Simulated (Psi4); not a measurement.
**CH2NSn (SMILES N#[C][SnH2]): UM06-L/def2-TZVPD (density fitting with def2-universal-jkfit, core potential, sweep point 3)**

Aim: the vertical ionisation energy of CH2NSn at UM06-L/def2-TZVPD (density fitting with def2-universal-jkfit, core potential, sweep point 3), from 2 runs. 

The calculation is run with Psi4 1.11.

## 1. The molecule

CH2NSn has 5 atoms, charge 0, and is taken as a doublet. SMILES: `N#[C][SnH2]`. The shape is that of a PBE0-D4/def2-TZVP optimisation.

Bond lengths: N1–C2 1.154 Å, C2–Sn3 2.115 Å, Sn3–H4 1.710 Å, Sn3–H5 1.710 Å. Angles: N1–C2–Sn3 175.8°, C2–Sn3–H4 105.7°, C2–Sn3–H5 105.7°, H4–Sn3–H5 113.6°.

## 2. The energy at UM06-L/def2-TZVPD (density fitting with def2-universal-jkfit, core potential, sweep point 3)

Input file job.inp:

```
memory 1.6 GB

molecule {
  0 2
  N      0.833800    -1.535700     1.665600
  C      0.506000    -0.851500     0.796000
  Sn     0.009600     0.331100    -0.886300
  H     -1.648500     0.038200    -1.184000
  H      0.349000     1.944400    -0.432600
  symmetry c1
}

set {
  basis                def2-TZVPD
  reference            uks
  puream               true
  scf_type             df
  dft_radial_points    99
  dft_spherical_points 590
  df_basis_scf         def2-universal-jkfit
  maxiter              150
}

E = energy("m06-l")
print_variables()
```

Command:

```
$ psi4 -i job.inp -o job.out -n 1
```

job.out:

```text
[...]
    !!!  WARNING: ECP capability is in beta. Please check occupations closely.  !!!
[...]
  Running in c1 symmetry.
[...]
  Nuclear repulsion =   94.907877767547262
[...]
  Multiplicity = 2
[...]
  Nalpha       = 19
  Nbeta        = 18
[...]
    Number of basis functions: 148
[...]
   @DF-UKS iter   1:  -308.10862996592334   -1.10582e+00   6.02084e-03 DIIS/ADIIS
[...]
   @DF-UKS iter  11:  -308.47335586901329   -3.71607e-08   4.40372e-07 DIIS
[...]
   @S^2 Observed:                7.517357389E-01
[...]
    Orbital Energies [Eh]
    ---------------------
    Alpha Occupied:
       1A    -14.168347     2A    -10.063834     3A     -5.043229
       4A     -3.398790     5A     -3.396221     6A     -3.393100
       7A     -1.003869     8A     -1.002073     9A     -1.001314
      10A     -0.997993    11A     -0.997950    12A     -0.857262
      13A     -0.530417    14A     -0.403151    15A     -0.345177
      16A     -0.324025    17A     -0.310707    18A     -0.309343
      19A     -0.216503
    Alpha Virtual:
      20A     -0.035431    21A     -0.033517    22A     -0.022552
      23A      0.001719    24A      0.026288    25A      0.028562
[...]
  @DF-UKS Final Energy:  -308.47335586901329
   => Energetics <=
    Nuclear Repulsion Energy =             94.9078777675472622
    One-Electron Energy =                -691.3027566582285317
    Two-Electron Energy =                 319.1614616923355925
    DFT Exchange-Correlation Energy =     -31.2399386706675735
    Empirical Dispersion Energy =           0.0000000000000000
    VV10 Nonlocal Energy =                  0.0000000000000000
    Total Energy =                       -308.4733558690132895
[...]
 Multipole Moments:
 ------------------------------------------------------------------------------------
     Multipole            Electronic (a.u.)      Nuclear  (a.u.)        Total (a.u.)
 ------------------------------------------------------------------------------------
 L = 1.  Multiply by 2.5417464519 to convert [e a0] to [Debye]
 Dipole X            :         -6.7554139            6.3960812           -0.3593326
 Dipole Y            :         18.0644194          -17.1723876            0.8920318
 Dipole Z            :        -27.9299823           26.6182836           -1.3116986
 Magnitude           :                                                    1.6264667
[...]
```

Run time: 37 s. Hardware: 1 thread of Intel Xeon 6975P-C (Granite Rapids), shared host; peak memory 1.1 GiB.

## 3. The singlet cation

Input file input.dat:

```
memory 1.6 GB

molecule {
  1 1
  N      0.833800    -1.535700     1.665600
  C      0.506000    -0.851500     0.796000
  Sn     0.009600     0.331100    -0.886300
  H     -1.648500     0.038200    -1.184000
  H      0.349000     1.944400    -0.432600
  units angstrom
  symmetry c1
}

set {
  basis                def2-TZVPD
  puream               true
  scf_type             df
  dft_radial_points    99
  dft_spherical_points 590
  df_basis_scf         def2-universal-jkfit
}

result, w = energy("m06-l", return_wfn=True)
```

Command:

```
$ psi4 -n 1 input.dat output.dat
```

output.dat:

```text
[...]
    !!!  WARNING: ECP capability is in beta. Please check occupations closely.  !!!
[...]
  Running in c1 symmetry.
[...]
  Nuclear repulsion =   94.907877767547262
[...]
  Multiplicity = 1
[...]
  Nalpha       = 18
  Nbeta        = 18
[...]
    Number of basis functions: 148
[...]
   @DF-RKS iter   1:  -307.88204005464581   -8.79231e-01   5.37641e-03 DIIS/ADIIS
[...]
   @DF-RKS iter  11:  -308.14794034679176   -6.42877e-08   6.91155e-07 DIIS
[...]
    Orbital Energies [Eh]
    ---------------------
    Doubly Occupied:
       1A    -14.386388     2A    -10.277493     3A     -5.317155
       4A     -3.679935     5A     -3.665967     6A     -3.662723
       7A     -1.278825     8A     -1.276257     9A     -1.274475
      10A     -1.264973    11A     -1.264182    12A     -1.063702
      13A     -0.763261    14A     -0.623241    15A     -0.568823
      16A     -0.526186    17A     -0.514848    18A     -0.508180
[...]
  @DF-RKS Final Energy:  -308.14794034679176
   => Energetics <=
    Nuclear Repulsion Energy =             94.9078777675472622
    One-Electron Energy =                -682.2334929390667639
    Two-Electron Energy =                 310.1385223969301705
    DFT Exchange-Correlation Energy =     -30.9608475722023684
    Empirical Dispersion Energy =           0.0000000000000000
    VV10 Nonlocal Energy =                  0.0000000000000000
    Total Energy =                       -308.1479403467917564
[...]
 Multipole Moments:
 ------------------------------------------------------------------------------------
     Multipole            Electronic (a.u.)      Nuclear  (a.u.)        Total (a.u.)
 ------------------------------------------------------------------------------------
 L = 1.  Multiply by 2.5417464519 to convert [e a0] to [Debye]
 Dipole X            :         -6.6049943            6.3960812           -0.2089130
 Dipole Y            :         17.9913570          -17.1723876            0.8189694
 Dipole Z            :        -28.1440447           26.6182836           -1.5257610
 Magnitude           :                                                    1.7442197
[...]
```

Run time: 24 s. Hardware: 1 thread of Intel Xeon 6975P-C (Granite Rapids), shared host; peak memory 1.1 GiB.

## 4. Results

Level: UM06-L/def2-TZVPD (density fitting with def2-universal-jkfit, core potential, sweep point 3).

| quantity | value |
| --- | --- |
| doublet CH2NSn: total energy | -308.47336 Eh |
| doublet CH2NSn: dipole moment | 4.13 D |
| doublet CH2NSn: HOMO energy (highest over α and β) | -5.89 eV |
| doublet CH2NSn: LUMO energy (lowest over α and β) | -4.90 eV |
| doublet CH2NSn: ⟨S²⟩ | 0.752 |
| singlet cation: total energy | -308.14794 Eh |
| singlet cation: HOMO energy | -13.83 eV |
| singlet cation: LUMO energy | -11.78 eV |
| singlet cation: HOMO–LUMO gap | 2.05 eV |
| vertical ionisation energy (to the singlet cation) | 8.855 eV |

In words: The vertical ionisation energy comes to 8.86 eV (204 kcal/mol). Only the singlet of the ionised species was computed; a triplet could lie lower.
